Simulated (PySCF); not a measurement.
# C₆H₇F: a tour of settings

Which settings matter for C₆H₇F (`C=CC(=C)C(=C)F`)?

The runs use PySCF 2.14.0, with density-fitted response routines of our own; the level of theory stands in each step. All values are computed, except where a source is named. Atoms are numbered from 0 throughout.

**1. Starting geometry**

14 atoms, charge 0, multiplicity 1; geometry from: GFN2-xTB.

Bonds of the start (Å): C0–C1 1.33, C1–C2 1.46, C2–C3 1.34, C2–C4 1.47, C4–C5 1.32, C4–F6 1.36, C0–H7 1.08, C0–H8 1.08, C1–H9 1.08, C3–H10 1.08, C3–H11 1.08, C5–H12 1.08, C5–H13 1.07.

**2. NMR shieldings: wB97X-D/pcSseg-1 in cyclohexane**

Job settings and geometry (Å):

```
{"job": {"kind": "nmr", "xc": "wB97X-D", "basis": "pcSseg-1", "solvent": "cyclohexane", "pop": false, "scf": {"aux": "def2-qzvpp-jkfit", "guess": "atom"}}, "charge": 0, "multiplicity": 1}
C     -1.188755    -0.094312     1.586644
C     -1.068791    -0.631344     0.380051
C     -0.198368    -0.144915    -0.689583
C     -0.505950    -0.361106    -1.973360
C      1.021650     0.595176    -0.349135
C      1.786668     0.455676     0.723575
F      1.410252     1.478043    -1.304041
H     -0.617152     0.765029     1.893781
H     -1.885760    -0.489119     2.306006
H     -1.700683    -1.464807     0.100955
H     -1.389410    -0.907612    -2.254774
H      0.110178     0.013327    -2.772506
H      2.681076     1.040959     0.841295
H      1.544365    -0.255469     1.488925
```

Level: GIAO wB97X-D/pcSseg-1 NMR shielding, non-relativistic, IEF-PCM cyclohexane.

Command:

```
$ OMP_NUM_THREADS=1 python probes_run.py task.json out
```

One launch serves the whole session: the jobs run in the order shown.

The program printed:

```text
final grid: 116456 points
cycle   1  E = -332.3047990878  dE =  2.230e+00  |g| = 8.408e-01  |ddm| = 3.527e+00
cycle   2  E = -332.4074444924  dE = -1.026e-01  |g| = 5.533e-01  |ddm| = 1.120e+00
cycle   3  E = -332.4745913479  dE = -6.715e-02  |g| = 7.342e-02  |ddm| = 4.112e-01
cycle   4  E = -332.4756282617  dE = -1.037e-03  |g| = 3.196e-02  |ddm| = 7.805e-02
cycle   5  E = -332.4758533865  dE = -2.251e-04  |g| = 4.669e-03  |ddm| = 3.599e-02
cycle   6  E = -332.4758586439  dE = -5.257e-06  |g| = 2.332e-03  |ddm| = 7.016e-03
cycle   7  E = -332.4758598928  dE = -1.249e-06  |g| = 6.390e-04  |ddm| = 2.587e-03
cycle   8  E = -332.4758600511  dE = -1.583e-07  |g| = 2.255e-04  |ddm| = 1.102e-03
cycle   9  E = -332.4758600708  dE = -1.976e-08  |g| = 4.726e-05  |ddm| = 3.376e-04
cycle  10  E = -332.4758600723  dE = -1.464e-09  |g| = 9.403e-06  |ddm| = 1.231e-04
cycle  11  E = -332.4758600724  dE = -7.606e-11  |g| = 4.003e-06  |ddm| = 3.327e-05
converged SCF energy = -332.4758600724

GIAO shielding tensors (ppm)
atom      isotropic    diamagn.    paramagn.     s11        s22        s33       span
  0 C       58.516     256.662    -198.147    -57.276     62.172    170.651    227.927
  1 C       42.579     254.635    -212.056    -76.231     55.402    148.567    224.798
  2 C       39.690     261.443    -221.753    -74.433     48.628    144.875    219.308
  3 C       60.904     251.199    -190.295    -43.600     60.782    165.530    209.130
  4 C       13.526     249.696    -236.170    -96.494     62.808     74.265    170.759
  5 C       84.481     259.520    -175.039    -13.721    100.826    166.339    180.060
  6 F      282.776     476.588    -193.812    200.082    307.870    340.376    140.295
  7 H       25.801      32.887      -7.087     22.533     25.004     29.866      7.334
  8 H       26.019      29.338      -3.318     23.539     25.654     28.866      5.328
  9 H       25.020      31.797      -6.777     23.312     23.455     28.292      4.981
 10 H       26.119      30.685      -4.565     23.456     25.347     29.555      6.099
 11 H       25.865      30.601      -4.735     22.617     24.736     30.243      7.627
 12 H       26.435      29.351      -2.915     23.667     25.470     30.169      6.502
 13 H       26.737      33.227      -6.490     23.971     25.936     30.304      6.332
```

Wall time 22 s (1 thread of Arm Neoverse V1, shared host); peak memory 0.85 GiB.

The references, computed at this level on geometries of the same kind, shield at (ppm): ¹H TMS 31.82, ¹³C TMS 187.4. Their shielding less the atom's gives the shift. The references are single molecules in the same continuum.

| atoms | environment | σ (ppm) | δ (ppm) |
| --- | --- | --- | --- |
| C4 | fully substituted alkene carbon bonded to F | 13.5 | 173.9 |
| C2 | fully substituted alkene carbon | 39.7 | 147.7 |
| C1 | alkene CH | 42.6 | 144.8 |
| C0 | terminal =CH2 carbon | 58.5 | 128.9 |
| C3 | terminal =CH2 carbon | 60.9 | 126.5 |
| C5 | terminal =CH2 carbon | 84.5 | 102.9 |
| H9 | hydrogen on an alkene CH | 25.02 | 6.80 |
| H7 | hydrogen on a terminal =CH2 carbon | 25.80 | 6.02 |
| H11 | hydrogen on a terminal =CH2 carbon | 25.87 | 5.96 |
| H8 | hydrogen on a terminal =CH2 carbon | 26.02 | 5.80 |
| H10 | hydrogen on a terminal =CH2 carbon | 26.12 | 5.70 |
| H12 | hydrogen on a terminal =CH2 carbon | 26.44 | 5.39 |
| H13 | hydrogen on a terminal =CH2 carbon | 26.74 | 5.08 |
| F6 | vinylic fluorine | 282.8 | – |

**3. J couplings: BHandHLYP/pcSseg-0**

Settings changed since step 2:

```diff
@@ -1,2 +1,2 @@
-{"job": {"kind": "nmr", "xc": "wB97X-D", "basis": "pcSseg-1", "solvent": "cyclohexane", "pop": false, "scf": {"aux": "def2-qzvpp-jkfit", "guess": "atom"}}, "charge": 0, "multiplicity": 1}
+{"job": {"kind": "j", "xc": "BHandHLYP", "basis": "pcSseg-0", "scf": {"guess": "vsap"}}, "charge": 0, "multiplicity": 1}
 C     -1.188755    -0.094312     1.586644
```

Method: BHandHLYP/pcSseg-0 indirect spin-spin coupling, non-relativistic, gas phase.

The program printed:

```text
final grid: 116456 points
cycle   1  E = -331.0881798710  dE = -3.325e-01  |g| = 1.451e+00  |ddm| = 4.271e+00
cycle   2  E = -331.0483562430  dE =  3.982e-02  |g| = 1.621e+00  |ddm| = 4.084e+00
cycle   3  E = -331.6647200275  dE = -6.164e-01  |g| = 2.605e-01  |ddm| = 1.995e+00
cycle   4  E = -331.6788097177  dE = -1.409e-02  |g| = 5.564e-02  |ddm| = 2.454e-01
cycle   5  E = -331.6795712787  dE = -7.616e-04  |g| = 1.296e-02  |ddm| = 6.738e-02
cycle   6  E = -331.6796059496  dE = -3.467e-05  |g| = 2.739e-03  |ddm| = 1.647e-02
cycle   7  E = -331.6796076906  dE = -1.741e-06  |g| = 1.027e-03  |ddm| = 5.861e-03
cycle   8  E = -331.6796079980  dE = -3.075e-07  |g| = 3.040e-04  |ddm| = 1.797e-03
cycle   9  E = -331.6796080232  dE = -2.514e-08  |g| = 1.029e-04  |ddm| = 5.502e-04
cycle  10  E = -331.6796080258  dE = -2.661e-09  |g| = 3.310e-05  |ddm| = 1.272e-04
cycle  11  E = -331.6796080262  dE = -3.215e-10  |g| = 2.693e-06  |ddm| = 7.001e-05
converged SCF energy = -331.6796080262

Indirect spin-spin couplings (Hz)
  i      j    bonds     total        FC       PSO       DSO        SD
  0 C    1 C    1    198.958   209.162   -10.376     0.173         -
  0 C    2 C    2    -31.279   -31.291     0.025    -0.013         -
  0 C    3 C    3     36.478    35.853     0.711    -0.085         -
  0 C    4 C    3     16.303    16.440    -0.174     0.036         -
  0 C    5 C    4     -7.868    -7.810    -0.084     0.026         -
  0 C    6 F    4      7.022     6.819    -0.045    -0.191     0.439
  0 C    7 H    1    191.971   190.860     0.341     0.770         -
  0 C    8 H    1    194.689   193.560     0.438     0.692         -
  0 C    9 H    2    -17.165   -15.121    -1.575    -0.470         -
  0 C   10 H    4     -8.130    -8.117     0.245    -0.258         -
  0 C   11 H    4     -7.043    -6.902     0.218    -0.359         -
  0 C   12 H    5      2.418     2.584     0.044    -0.210         -
  0 C   13 H    5      3.400     3.204    -0.121     0.317         -
  1 C    2 C    1    154.734   156.778    -2.326     0.282         -
  1 C    3 C    2    -32.758   -32.792     0.049    -0.015         -
  1 C    4 C    2     -9.241    -9.235    -0.054     0.048         -
  1 C    5 C    3     12.431    12.598    -0.175     0.008         -
  1 C    6 F    3     -0.021    -0.684     0.822    -0.253     0.094
  1 C    7 H    2    -18.555   -16.332    -1.807    -0.415         -
  1 C    8 H    2    -16.377   -14.252    -1.668    -0.457         -
  1 C    9 H    1    192.610   191.103     0.517     0.990         -
  1 C   10 H    3     16.784    16.812    -0.117     0.090         -
  1 C   11 H    3     19.502    19.817     0.126    -0.441         -
  1 C   12 H    4     -3.505    -3.249     0.058    -0.313         -
  1 C   13 H    4     -3.135    -3.274    -0.093     0.233         -
  2 C    3 C    1    215.197   225.143   -10.173     0.228         -
  2 C    4 C    1    172.923   175.040    -2.465     0.348         -
  2 C    5 C    2    -16.710   -16.700     0.002    -0.011         -
  2 C    6 F    2     86.532    87.136    -5.437     0.062     4.770
  2 C    7 H    3     15.742    15.799    -0.151     0.094         -
  2 C    8 H    3     20.304    20.631     0.073    -0.401         -
  2 C    9 H    2     -7.893    -7.375    -0.439    -0.078         -
  2 C   10 H    2    -18.683   -16.592    -1.768    -0.324         -
  2 C   11 H    2    -21.011   -18.929    -1.785    -0.297         -
  2 C   12 H    3     13.761    14.079     0.102    -0.420         -
  2 C   13 H    3      9.541     9.575    -0.128     0.094         -
  3 C    4 C    2    -37.284   -37.439     0.143     0.012         -
  3 C    5 C    3     28.957    28.351     0.694    -0.088         -
  3 C    6 F    3    -13.797    -6.243    -2.108     0.050    -5.496
  3 C    7 H    4     -9.257    -9.192     0.222    -0.287         -
  3 C    8 H    4     -9.086    -8.985     0.221    -0.322         -
  3 C    9 H    3     12.831    13.094    -0.297     0.034         -
  3 C   10 H    1    199.145   198.090     0.294     0.761         -
  3 C   11 H    1    202.519   201.490     0.227     0.802         -
  3 C   12 H    4     -6.776    -6.642     0.231    -0.364         -
  3 C   13 H    4     -7.395    -7.300     0.189    -0.284         -
  4 C    5 C    1    222.164   231.643    -9.739     0.260         -
  4 C    6 F    1   -415.108  -405.801    -6.454     1.129    -3.981
  4 C    7 H    4     -3.777    -4.047    -0.112     0.382         -
  4 C    8 H    4     -4.445    -4.260     0.058    -0.243         -
  4 C    9 H    3     11.523    11.717     0.121    -0.315         -
  4 C   10 H    3     18.590    18.842     0.146    -0.398         -
  4 C   11 H    3     15.972    15.938    -0.079     0.114         -
  4 C   12 H    2    -23.232   -21.284    -1.664    -0.284         -
  4 C   13 H    2     -8.833    -6.885    -1.728    -0.220         -
  5 C    6 F    2    119.717   123.638   -22.968    -0.178    19.225
  5 C    7 H    5      3.492     3.267    -0.133     0.358         -
  5 C    8 H    5      2.575     2.726     0.053    -0.204         -
  5 C    9 H    4     -3.361    -3.114     0.048    -0.295         -
  5 C   10 H    4     -6.556    -6.453     0.265    -0.368         -
  5 C   11 H    4     -7.486    -7.395     0.210    -0.301         -
  5 C   12 H    1    196.804   195.268     0.720     0.816         -
  5 C   13 H    1    195.635   194.170     0.626     0.839         -
  6 F    7 H    5     -0.316    -0.804     0.835    -0.264    -0.082
  6 F    8 H    5     -2.211    -1.037     0.621    -1.094    -0.701
  6 F    9 H    4      7.582     7.860     0.723    -1.315     0.314
  6 F   10 H    4      6.511     7.055     0.343    -1.320     0.433
  6 F   11 H    4      8.708     7.688    -1.019     1.200     0.839
  6 F   12 H    3     -0.736     5.109    -4.705    -0.027    -1.114
  6 F   13 H    3     24.387    30.492    -3.400    -2.116    -0.590
  7 H    8 H    2     -8.187    -6.508     1.461    -3.141         -
  7 H    9 H    3     12.738    15.155     0.670    -3.087         -
  7 H   10 H    5      1.685     2.386     0.450    -1.151         -
  7 H   11 H    5      1.725     2.393     0.429    -1.097         -
  7 H   12 H    6     -0.762    -0.631     0.087    -0.219         -
  7 H   13 H    6      0.281    -0.758    -0.803     1.842         -
  8 H    9 H    3     11.128    11.829    -0.219    -0.482         -
  8 H   10 H    5      2.026     2.511     0.322    -0.807         -
  8 H   11 H    5      1.983     2.779     0.534    -1.331         -
  8 H   12 H    6     -1.367    -0.700     0.446    -1.113         -
  8 H   13 H    6     -0.810    -0.628     0.104    -0.287         -
  9 H   10 H    4     -1.881    -2.648    -0.699     1.467         -
  9 H   11 H    4     -3.492    -2.495     0.567    -1.564         -
  9 H   12 H    5     -0.155     0.739     0.586    -1.481         -
  9 H   13 H    5      0.404     0.795     0.257    -0.648         -
 10 H   11 H    2     -9.051    -7.446     1.455    -3.060         -
 10 H   12 H    5      1.722     2.584     0.565    -1.427         -
 10 H   13 H    5      1.524     2.166     0.425    -1.067         -
 11 H   12 H    5      1.510     2.225     0.364    -1.079         -
 11 H   13 H    5      1.347     2.105     0.443    -1.201         -
 12 H   13 H    2    -10.201    -8.608     1.553    -3.146         -
```

It took 12 s on 1 thread of Arm Neoverse V1, shared host; peak memory 0.72 GiB.

A normal end doesn't make this result sound: the state lies near a triplet instability (lowest triplet Hessian root 0.033 Eh), which can inflate the couplings, so they are set aside. Its HOMO lies at -7.65 eV, against -8.51 eV in step 2 (wB97X-D/pcSseg-1), a different level, so the two don't compare directly.

**4. Ultraviolet spectrum: PBE0/6-31G**

Settings changed since step 3:

```diff
@@ -1,2 +1,2 @@
-{"job": {"kind": "j", "xc": "BHandHLYP", "basis": "pcSseg-0", "scf": {"guess": "vsap"}}, "charge": 0, "multiplicity": 1}
+{"job": {"kind": "uv", "xc": "PBE0", "basis": "6-31G", "nstates": 6, "ntriplets": 5, "tda": false, "grid": 1}, "charge": 0, "multiplicity": 1}
 C     -1.188755    -0.094312     1.586644
```

Method: TDDFT PBE0/6-31G, vertical, gas phase, core orbitals frozen in the response.

The program printed:

```text
final grid: 53688 points
cycle   1  E = -332.0998429330  dE =  1.006e+00  |g| = 5.381e-01  |ddm| = 3.577e+00
cycle   2  E = -332.0587206793  dE =  4.112e-02  |g| = 7.278e-01  |ddm| = 1.229e+00
cycle   3  E = -332.1622399130  dE = -1.035e-01  |g| = 8.940e-02  |ddm| = 7.066e-01
cycle   4  E = -332.1643799204  dE = -2.140e-03  |g| = 2.747e-02  |ddm| = 1.459e-01
cycle   5  E = -332.1645450317  dE = -1.651e-04  |g| = 1.355e-02  |ddm| = 3.861e-02
cycle   6  E = -332.1645881808  dE = -4.315e-05  |g| = 1.409e-03  |ddm| = 1.361e-02
cycle   7  E = -332.1645885654  dE = -3.846e-07  |g| = 7.891e-04  |ddm| = 2.265e-03
cycle   8  E = -332.1645887284  dE = -1.630e-07  |g| = 2.440e-04  |ddm| = 9.804e-04
cycle   9  E = -332.1645887458  dE = -1.742e-08  |g| = 2.430e-05  |ddm| = 3.170e-04
cycle  10  E = -332.1645887459  dE = -9.300e-11  |g| = 2.148e-05  |ddm| = 5.819e-05
converged SCF energy = -332.1645887459

Static polarisability (au): isotropic 61.046, principal 29.561 61.227 92.349

Singlet excitations
state   eV       nm        f      main configurations
  1   5.4033    229.5   0.20944   H->L 0.70, H-1->L 0.16, H->L+1 0.09
  2   5.7067    217.3   0.11627   H->L+1 0.41, H-1->L 0.34, H->L 0.21
  3   6.2581    198.1   0.18014   H-1->L 0.48, H->L+1 0.48
  4   7.2386    171.3   0.04227   H-2->L 0.52, H-3->L 0.37
  5   7.5191    164.9   0.33634   H-1->L+1 0.51, H-3->L 0.32
  6   7.6098    162.9   0.02075   H->L+2 0.28, H-3->L 0.25, H-2->L 0.24

Triplet excitations (Tamm-Dancoff, eV): 3.0107 4.0349 5.0371 5.5477 6.6019
```

It took 7.5 s on 1 thread of Arm Neoverse V1, shared host; peak memory 0.72 GiB.

Frontier orbitals and where they lie:

| orbital | eV | atoms |
| --- | --- | --- |
| HOMO−3 | -9.87 | C2 18 %, C1 14 %, C0 11 % |
| HOMO−2 | -9.42 | C2 28 %, C1 23 %, F6 15 % |
| HOMO−1 | -7.72 | C5 26 %, C0 23 %, C1 18 % |
| HOMO | -6.55 | C3 33 %, C5 22 %, C0 17 % |
| LUMO | -0.90 | C3 38 %, C0 18 %, C2 16 % |
| LUMO+1 | 0.36 | C1 25 %, C4 24 %, C0 23 % |
| LUMO+2 | 2.85 | C4 22 %, C2 19 %, C1 16 % |

With each of the 6 states as a Gaussian band of 0.4 eV half-width at 1/e, the curve within the window shown has maxima at 225 nm (ε 12,000), 165 nm (ε 15,000) L/(mol cm). Beyond the last state computed it falls off for lack of states. The curve at chosen wavelengths:

| nm | ε (L/mol/cm) |
| --- | --- |
| 157 | 5827 |
| 161 | 11973 |
| 165 | 15441 |
| 169 | 13465 |
| 173 | 8528 |
| 177 | 4325 |
| 181 | 2382 |
| 185 | 2568 |
| 189 | 4190 |
| 193 | 6256 |
| 197 | 7786 |
| 201 | 8386 |
| 205 | 8439 |
| 210 | 8755 |
| 214 | 9590 |
| 218 | 10703 |
| 222 | 11585 |
| 226 | 11789 |
| 230 | 11129 |
| 234 | 9710 |
| 238 | 7841 |
| 242 | 5879 |
| 246 | 4111 |
| 250 | 2694 |
| 254 | 1664 |
| 258 | 973 |

Further results of this job:

| property | computed |
| --- | --- |
| dipole moment (D) | 1.69 |
| polarisability (Å³) | 9.05 |
| HOMO–LUMO gap (eV) | 5.65 |
| −ε(HOMO) (eV) | 6.55 |

(Part 1 of 2 ends here.)
